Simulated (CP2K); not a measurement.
**PM3 run of SiN2H5OF (SMILES N[Si](N)(O)F)**

What is the energy change on altering one bond length of SiN2H5OF at PM3? 

The results are computed with CP2K 2026.2.

2 further runs of the same task are left out: 2 set aside as unsound or not needed. Runs told in other sessions of the task aren't counted.

### Step 1. The molecule

SiN2H5OF has 10 atoms, charge 0, and is taken as a singlet. As SMILES, `N[Si](N)(O)F`. Geometry: relaxed at PBE0-D4/def2-TZVP. This is one conformer, not always the lowest.

Bond lengths: N1–Si2 1.685 Å, Si2–N3 1.695 Å, Si2–O4 1.637 Å, Si2–F5 1.605 Å, N1–H6 1.004 Å, N1–H7 1.005 Å, N3–H8 1.005 Å, N3–H9 1.005 Å, O4–H10 0.958 Å. Some angles: N1–Si2–N3 109.0°, N1–Si2–O4 103.8°, N1–Si2–F5 116.8°, N3–Si2–O4 119.6°, N3–Si2–F5 102.6°, O4–Si2–F5 105.7°, Si2–N1–H6 122.0°, Si2–N1–H7 121.9°, Si2–N3–H8 121.3°, Si2–N3–H9 121.7°.

### Step 2. A single-point energy at PM3

Input file job.inp:

```
&GLOBAL
  PROJECT job
  RUN_TYPE ENERGY
  PRINT_LEVEL MEDIUM
&END GLOBAL
&FORCE_EVAL
  METHOD QS
  &DFT
    CHARGE 0
    MULTIPLICITY 1
    &QS
      METHOD PM3
      EPS_DEFAULT 1.0E-10
      &SE
        &COULOMB
          CUTOFF [angstrom] 50
          RC_RANGE [angstrom] 0
        &END COULOMB
        &EXCHANGE
          CUTOFF [angstrom] 50
          RC_RANGE [angstrom] 0
        &END EXCHANGE
      &END SE
    &END QS
    &POISSON
      PERIODIC NONE
      POISSON_SOLVER ANALYTIC
    &END POISSON
    &SCF
      SCF_GUESS ATOMIC
      EPS_SCF 1.0E-07
      MAX_SCF 50
      &OT ON
        MINIMIZER DIIS
        PRECONDITIONER FULL_ALL
      &END OT
      &OUTER_SCF
        EPS_SCF 1.0E-07
        MAX_SCF 5
      &END OUTER_SCF
    &END SCF
    &PRINT
      &MOMENTS
        PERIODIC F
        REFERENCE COM
        MAX_MOMENT 1
      &END MOMENTS
      &MO_CUBES
        NLUMO 1
        NHOMO -1
        WRITE_CUBE F
      &END MO_CUBES
      &HIRSHFELD OFF
      &END HIRSHFELD
    &END PRINT
  &END DFT
  &SUBSYS
    &CELL
      ABC [angstrom] 11.4 12.3 11.5
      PERIODIC NONE
    &END CELL
    &COORD
      UNIT bohr
      N     -0.7857481     2.8258964    -0.0468652
      Si     0.1198086    -0.1821696    -0.5637053
      N     -0.9235092    -2.0127473     1.8477742
      O      3.1577324     0.0427078    -1.1056788
      F     -1.0467193    -1.5629925    -2.9982395
      H     -2.5101232     3.2561871     0.6185074
      H      0.0880612     4.2934578    -0.8770219
      H     -1.4006650    -3.8306638     1.5705514
      H     -0.4514556    -1.6510537     3.6518957
      H      3.9094654    -1.2753762    -2.0917378
    &END COORD
    &TOPOLOGY
      &CENTER_COORDINATES
      &END CENTER_COORDINATES
    &END TOPOLOGY
  &END SUBSYS
&END FORCE_EVAL
```

Launch:

```
OMP_NUM_THREADS=1 cp2k.psmp -i job.inp > job.out 2>&1
```

Output:

```text
CP2K| version string:                                       CP2K version 2026.2
[...]
 GLOBAL| Method name                                                        CP2K
[...]
 GLOBAL| Run type                                                         ENERGY
[...]
                             - Atoms:                                         10
[...]
                             - Spherical basis functions:                     25
[...]
 Number of electrons:                                                         32
[...]
     1 OT DIIS     0.15E+00    0.0     0.36693683       -39.1744408536 -3.92E+01
[...]
     7 OT DIIS     0.15E+00    0.0     0.00000007       -44.5848700005 -6.21E-12
  *** SCF run converged in     7 steps ***
  Core-core repulsion energy [eV]:                           2297.49393303042825
  Core Hamiltonian energy [eV]:                             -2027.89197546114769
  Two-electron integral energy [eV]:                        -2965.63593869614215
  Electronic energy [eV]:                                   -3510.70994480921900
  Total energy [eV]:                                        -1213.21601177879052
  Atomic reference energy [eV]:                              1204.44091941204624
  Heat of formation [kcal/mol]:                              -202.35845328545912
[...]
 SE_DIPOLE| Moment [Debye]          0.15483955       0.37481527      -0.73041549
 SE_DIPOLE| Derivative [a.u.]       0.00000000       0.00000000       0.00000000
 *** WARNING in qs_scf_post_se.F:140 :: Printing of MO cube files not ***
 *** implemented for Semi-Empirical method.                           ***
 ENERGY| Total FORCE_EVAL ( QS ) energy [hartree]            -44.584870000519246
[...]
```

Run time: 1 s. Hardware: 1 thread of Arm Neoverse N1, shared host; peak memory 0.14 GiB.

### Step 3. The distorted shape at the same level

Input file run.inp:

```
&GLOBAL
   PROJECT_NAME run
   RUN_TYPE ENERGY
   PRINT_LEVEL MEDIUM
&END GLOBAL

&FORCE_EVAL
   METHOD QS
   &DFT
      &QS
         METHOD PM3
         EPS_DEFAULT 1.0E-10
         &SE
            &COULOMB
               CUTOFF [angstrom] 50
               RC_RANGE [angstrom] 0
            &END COULOMB
            &EXCHANGE
               CUTOFF [angstrom] 50
               RC_RANGE [angstrom] 0
            &END EXCHANGE
         &END SE
      &END QS
      &POISSON
         PERIODIC NONE
         POISSON_SOLVER ANALYTIC
      &END POISSON
      &SCF
         SCF_GUESS ATOMIC
         EPS_SCF 1.0E-07
         MAX_SCF 50
         &OT
            MINIMIZER DIIS
            PRECONDITIONER FULL_ALL
         &END OT
         &OUTER_SCF
            EPS_SCF 1.0E-07
            MAX_SCF 5
         &END OUTER_SCF
      &END SCF
      &PRINT
         &MOMENTS
            PERIODIC F
            REFERENCE COM
            MAX_MOMENT 1
         &END MOMENTS
         &MO_CUBES
            NLUMO 1
            NHOMO -1
            WRITE_CUBE F
         &END MO_CUBES
         &HIRSHFELD OFF
         &END HIRSHFELD
      &END PRINT
   &END DFT
   &SUBSYS
      &CELL
         ABC 11.9 12.3 11.7
         PERIODIC NONE
      &END CELL
      &COORD
         UNIT bohr
         N     -1.6878656     4.4076615     1.1364548
         Si    -0.7823088     1.3995954     0.6196147
         N     -1.8256266    -0.4309823     3.0310942
         O      2.2556149     1.6244728     0.0776413
         F     -1.9488368     0.0187725    -1.8149194
         H     -3.4122407     4.8379521     1.8018274
         H     -0.8140562     5.8752228     0.3062981
         H     -2.3027825    -2.2488988     2.7538714
         H     -1.3535730    -0.0692887     4.8352158
         H      3.9094654    -1.2753762    -2.0917378
      &END COORD
      &TOPOLOGY
         &CENTER_COORDINATES
         &END CENTER_COORDINATES
      &END TOPOLOGY
   &END SUBSYS
&END FORCE_EVAL
```

Launch:

```
OMP_NUM_THREADS=1 cp2k.psmp -i run.inp -o run.out
```

Output:

```text
CP2K| version string:                                       CP2K version 2026.2
[...]
 GLOBAL| Method name                                                        CP2K
[...]
 GLOBAL| Run type                                                         ENERGY
[...]
                             - Atoms:                                         10
[...]
                             - Spherical basis functions:                     25
[...]
 Number of electrons:                                                         32
[...]
     1 OT DIIS     0.15E+00    0.0     0.35452285       -39.2653232348 -3.93E+01
[...]
    12 OT DIIS     0.15E+00    0.0     0.00000007       -44.3573851354 -3.44E-12
  *** SCF run converged in    12 steps ***
  Core-core repulsion energy [eV]:                           2245.09662230842059
  Core Hamiltonian energy [eV]:                             -2016.43857382951501
  Two-electron integral energy [eV]:                        -2871.36776454355004
  Electronic energy [eV]:                                   -3452.12245610128957
  Total energy [eV]:                                        -1207.02583379286943
  Atomic reference energy [eV]:                              1204.44091941204624
  Heat of formation [kcal/mol]:                               -59.60954644318812
[...]
 SE_DIPOLE| Moment [Debye]         -0.46484053       0.95914841      -0.20400120
 SE_DIPOLE| Derivative [a.u.]       0.00000000       0.00000000       0.00000000
 *** WARNING in qs_scf_post_se.F:140 :: Printing of MO cube files not ***
 *** implemented for Semi-Empirical method.                           ***
 ENERGY| Total FORCE_EVAL ( QS ) energy [hartree]            -44.357385135414539
[...]
```

It took 1.1 s on 1 thread of Arm Neoverse N1, shared host; peak memory 0.14 GiB.

### Step 4. Summary of results

Level: PM3.

```
                                                          quantity            value
                                         first shape: total energy     -44.58487 Eh
                                        first shape: dipole moment           0.84 D
                                    first shape: heat of formation  -202.4 kcal/mol
                                     distorted shape: total energy     -44.35739 Eh
                                    distorted shape: dipole moment           1.09 D
                                distorted shape: heat of formation   -59.6 kcal/mol
energy change with the O4–H10 bond stretched from 0.958 to 2.107 Å         6.190 eV
```

In words: One bond (distorted shape) is far stretched, which a spin-restricted single reference describes badly. With the O4–H10 bond stretched from 0.958 to 2.107 Å the energy rises by 6.19 eV (597 kJ/mol). The first shape isn't relaxed at this level, so the change isn't measured from a minimum. A restricted reference can't describe the breaking bond well at this length.
